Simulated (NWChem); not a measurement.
```csv
,SMILES,formula,geometry optimised at
A,[Cl][Mg][OH],MgHOCl,PBE0-D3(BJ)/def2-TZVP
B,C[O][Be][Cl],CH3BeClO,B3LYP/6-31G* (spherical d)
C,C1CC1F,C3H5F,PBE-D3(BJ)/def2-SVP
D,F[SiH](F)F,SiHF3,PBE0/def2-SVP
```

Rank by dipole moment, lowest first, as NWChem gives it at TPSS/6-31+G*. Flexible species stand in one conformer each, which need not be the lowest.

D (1.51 D), C (1.81 D), A (2.16 D), B (2.78 D)
